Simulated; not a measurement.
**Monolayer TaTeSe (1T type, a generated structure): simulated STM**

Aim: relax monolayer TaTeSe (1T type, a generated structure), then simulate its STM images at several biases.

Computed with an electronic-structure code (DFT PBE+D3(BJ), scalar-relativistic, plane waves, PAW, unless a step's input says otherwise).

## Step 1: Starting point

The structure is trigonal, space group P3m1 (No. 156). Conventional cell: a = 4.052 Å, b = 4.052 Å, c = 23.437 Å, α = 90.00°, β = 90.00°, γ = 120.00°. Around Ta (site symmetry 3m) lie 3 Se at 2.90 Å and 3 Te at 2.90 Å. Se (site symmetry 3m) is surrounded by 3 Ta at 2.90 Å. Te (site symmetry 3m) has 3 Ta at 2.90 Å as nearest neighbours.

As a file:

```
Ta Se Te
1.0
     4.05201    0.00000    0.00000
    -2.02601    3.50914    0.00000
     0.00000    0.00000   23.43676
Ta Se Te
1 1 1
Direct
  0.00000 0.00000 0.50000
  0.33333 0.66667 0.57332
  0.66667 0.33333 0.42668
```

Free-standing sheet.

## Step 2: Relaxing the sheet and its cell in the plane

input.yaml

```yaml
crystal:
  lattice:
    - [4.0520112, 0.0, 0.0]
    - [-2.0260056, 3.50914464, 0.0]
    - [0.0, 0.0, 23.4367582112]
  atoms:
    - { symbol: Ta, position: [0.0, 0.0, 0.5] }
    - { symbol: Se, position: [0.33333333, 0.66666667, 0.5733198291] }
    - { symbol: Te, position: [0.66666667, 0.33333333, 0.4266801709] }
basis:
  ecutwfc: 420.0
  fft_grid_basis: typed
kpoints:
  mp_grid: { grid: [9, 9, 1] }
hamiltonian:
  xc: pbe
  dispersion: d3bj
  pseudopotentials: { kind: paw }
scf:
  occupations: { method: gaussian, width: 0.05 }
output:
  forces: true
  eigenvalues: true
  stress: true
efield:
  axis: 3
  dipole_correction: true
  ramp_width: 0.04
relax:
  adjacent_minimum: "off"
  f_tol: 0.02
  max_steps: 60
  cell: { fix: [c, alpha, beta], stress_tol: 0.05 }
```

On the command line:

```sh
dft run input.yaml --threads 1 --pin off --max-ram 2211MiB --backend cpu --events-out ev --progress --plain --runs-dir out
```

Standard output, cut to the lines that bear on the results:

```text
Warning: RAYON_NUM_THREADS=1 ignored (pool sized by the plan → 1); use --threads N
[...]
Pseudopotentials: kind: paw
Pseudopotential: Ta, paw, valence charge 13, recommended cutoff 420 eV (normal), Ta.paw
Pseudopotential: Se, paw, valence charge 16, recommended cutoff 420 eV (normal), Se.paw
Pseudopotential: Te, paw, valence charge 16, recommended cutoff 420 eV (normal), Te.paw
Functional definition: PBE
[...]
Crystal: 3 atoms, lattice volume = 333.249 Å³
Basis set: ecut = 420 eV, 6499 PW (Γ), exchange–correlation on 60×60×320 points (8 copies of the dense FFT grid, shifted against one another)
Bands: 27, of which v1, the nominal top of the filled ones, is band 23 counted from 1 (22 counted from 0)
Symmetry: 6 space group operations
Space group: P3m1 (ITA 156), of the structure as read, at distance tolerance 6.9e-5 Å
k-points: 12 of 81 (time reversal used)
[...]
SCF iter   1: F=—  HF=-22382.547328 eV  |F-HF|=—  |Δ(HF+E_count)|=         —  Δρ=1.68e-3  dr2=6.55e-2  ethr=1.77e-3  p=-0.080 e·Å  D=-4.36e-2 V/Å  ΔV_dip=1.02 eV  dr2_dipole=1.48e-2  V_vac-E_F(+/−)=5.54/4.52 eV  ⟨swp⟩=8.8  Hψ=1543  notcnv=0
[...]
relax step   1: F+E_penalty+E_count = -22382.54154920 eV  Δ(F+E_penalty+E_count) = +0.000e0 eV  max|allowed force component| = 2.268e0 eV/Å  Δτ_max = 0.0000 Å  P = -3.522 GPa  Ω = 333.249 Å³  fix = [c, alpha, beta]  reactions: c -2.459 GPa  (8 SCF iters, dr2 threshold 1.00e-7 eV, accepted)
[...]
SCF converged after 7 iterations
Free energy (F): -22383.904281 eV
[...]
E sigma→0 (E₀):  -22383.901676 eV
Entropy (-TS):   -0.005210 eV (-1.737 meV/atom)
Fermi energy:    0.238577 eV
Dipole field:    D = -0.017036 V/Å  (p = -0.024067 e·Å, saw-weighted, corrected)
Work function:   Φ+ = 4.6513 eV   Φ− = 4.2521 eV
Levels:          The Fermi level and band energies are counted from a zero that moves with the ramp; work functions are not
[...]
--- Forces (eV/Å), atoms counted from 1 ---
  atom   1  Ta     0.00000000    -0.00000000     0.01905648
  atom   2  Se     0.00000000    -0.00000000    -0.00140540
  atom   3  Te    -0.00000000     0.00000000    -0.01765167
[...]
--- Stress (GPa, compression-positive) ---
        0.012410       0.000000       0.000000
        0.000000       0.012410      -0.000000
        0.000000      -0.000000       0.016839
  P = ⅓ Tr σ = 0.0139 GPa (0.139 kbar)
--- Band table (eV; the first three rows and the last of 12) ---
[... band rows left out ...]
[...]
--- Relaxed structure (6 steps of the walk, 6 accepted, 1 SCFs on fresh bases) ---
  F+E_penalty+E_count = -22383.90428113 eV   max|allowed force component| = 1.906e-2 eV/Å   (the final SCF, on the basis selected at the relaxed cell)
  cell:  # Å, volume = 255.6319 Å³
    - [3.5488970997029545, -3.601952261968567e-33, 6.832321449696526e-82]
    - [-1.7744485498514773, 3.073435043759675, -1.3834979744769578e-81]
    - [3.9518021504426924e-81, -6.958486110409255e-81, 23.4367582112]
  atoms:
    - { symbol: Ta, position: [3.337284573631664e-18, 2.4392521611945148e-34, 0.5045007691772921] }
    - { symbol: Se, position: [0.33333333333333337, 0.6666666666666667, 0.5724164795860268] }
    - { symbol: Te, position: [0.6666666666666667, 0.33333333333333337, 0.42308275123668126] }
```

It took 2.4 min on 1 thread of Arm Neoverse N1, shared host; peak memory 0.53 GiB.

Relaxation path:

```
step  E - E(step 1) (eV/cell)  largest force component (eV/Å)
   1                   0.0000                          2.2676
   2                  -0.6772                          0.3395
   3                  -1.1002                          0.9191
   4                  -1.3580                          0.1943
   5                  -1.3618                          0.2119
   6                  -1.3644                          0.0189
   7                  -1.3627                          0.0191
```

Step 1 is the start. Step 7 repeats the geometry before it on a plane-wave basis chosen anew for that cell, so its energy need not be comparable with the rows above.


|  | before | after | change |
| --- | --- | --- | --- |
| a (Å) | 4.052 | 3.549 | -12.4 % |
| b (Å) | 4.052 | 3.549 | -12.4 % |
| γ (°) | 120.00 | 120.00 | +0.0 % |
| thickness between outer atoms (Å) | 3.437 | 3.500 | +1.8 % |

The cell repeats along c, and a dipole correction in the vacuum removes the field between the copies.

Read from this run: work function 4.65 eV (top face), 4.25 eV (bottom face); dipole along +c -0.024 e·Å per cell.

## Step 3: The cell for the images

Clean surface before relaxation. Layers, bottom to top:

```
plane  atoms per cell  height over the lowest (Å)
    1              Te                        0.00
    2              Ta                        1.91
    3              Se                        3.50
```

## Step 4: Relaxing the atoms

input.yaml

```yaml
crystal:
  lattice:
    - [3.5488970997, 0.0, 0.0]
    - [-1.7744485499, 3.0734350438, 0.0]
    - [0.0, 0.0, 23.4998984841]
  atoms:
    - { symbol: Ta, position: [0.0, 0.0, 0.5067330146] }
    - { symbol: Se, position: [0.3333333333, 0.6666666667, 0.5744662469] }
    - { symbol: Te, position: [0.6666666667, 0.3333333333, 0.4255337531] }
basis:
  ecutwfc: 420.0
  fft_grid_basis: typed
kpoints:
  mp_grid: { grid: [9, 9, 1] }
hamiltonian:
  xc: pbe
  dispersion: d3bj
  pseudopotentials: { kind: paw }
scf:
  occupations: { method: gaussian, width: 0.05 }
output:
  forces: true
  eigenvalues: true
efield:
  axis: 3
  dipole_correction: true
  ramp_width: 0.04
relax:
  adjacent_minimum: "off"
  f_tol: 0.04
  max_steps: 40
```

On the command line:

```sh
dft run input.yaml --threads 1 --pin off --max-ram 2211MiB --backend cpu --events-out ev --progress --plain --runs-dir out
```

Standard output, cut to the lines that bear on the results:

```text
Warning: RAYON_NUM_THREADS=1 ignored (pool sized by the plan → 1); use --threads N
[...]
Pseudopotentials: kind: paw
Pseudopotential: Ta, paw, valence charge 13, recommended cutoff 420 eV (normal), Ta.paw
Pseudopotential: Se, paw, valence charge 16, recommended cutoff 420 eV (normal), Se.paw
Pseudopotential: Te, paw, valence charge 16, recommended cutoff 420 eV (normal), Te.paw
Functional definition: PBE
[...]
Crystal: 3 atoms, lattice volume = 256.321 Å³
Basis set: ecut = 420 eV, 4909 PW (Γ), exchange–correlation on 48×48×320 points (8 copies of the dense FFT grid, shifted against one another)
Bands: 27, of which v1, the nominal top of the filled ones, is band 23 counted from 1 (22 counted from 0)
Symmetry: 6 space group operations
Space group: P3m1 (ITA 156), of the structure as read, at distance tolerance 6.4e-5 Å
k-points: 12 of 81 (time reversal used)
[...]
E sigma→0 (E₀):  -22383.901658 eV
Entropy (-TS):   -0.005209 eV (-1.736 meV/atom)
Fermi energy:    0.226831 eV
Dipole field:    D = -0.016918 V/Å  (p = -0.023964 e·Å, saw-weighted, corrected)
Work function:   Φ+ = 4.6505 eV   Φ− = 4.2529 eV
Levels:          The Fermi level and band energies are counted from a zero that moves with the ramp; work functions are not
[...]
--- Forces (eV/Å), atoms counted from 1 ---
  atom   1  Ta    -0.00000000     0.00000000     0.01906766
  atom   2  Se     0.00000000     0.00000000    -0.00144394
  atom   3  Te     0.00000000    -0.00000000    -0.01763204
[...]
--- Band table (eV; the first three rows and the last of 12) ---
[... band rows left out ...]
[...]
--- Relaxed structure (2 steps of the walk, 2 accepted, 0 SCFs on fresh bases) ---
  F+E_penalty+E_count = -22383.90426237 eV   max|allowed force component| = 1.907e-2 eV/Å
  atoms:
    - { symbol: Ta, position: [0.0, 0.0, 0.5067330146] }
    - { symbol: Se, position: [0.33333333333333326, 0.6666666666666666, 0.5744662469] }
    - { symbol: Te, position: [0.6666666666666665, 0.3333333333333333, 0.4255337531] }
```

Run time: 25 s. Hardware: 1 thread of Arm Neoverse N1, shared host; peak memory 0.45 GiB.

Step by step:

| step | E - E(step 1) (eV/cell) | largest force component (eV/Å) |
| --- | --- | --- |
| 1 | 0.0000 | 0.0191 |
| 2 | 0.0000 | 0.0191 |

Step 1 is the start.

This gives work function 4.65 eV (top face), 4.25 eV (bottom face); dipole along +c -0.024 e·Å per cell.

[end of part 1 of 2]
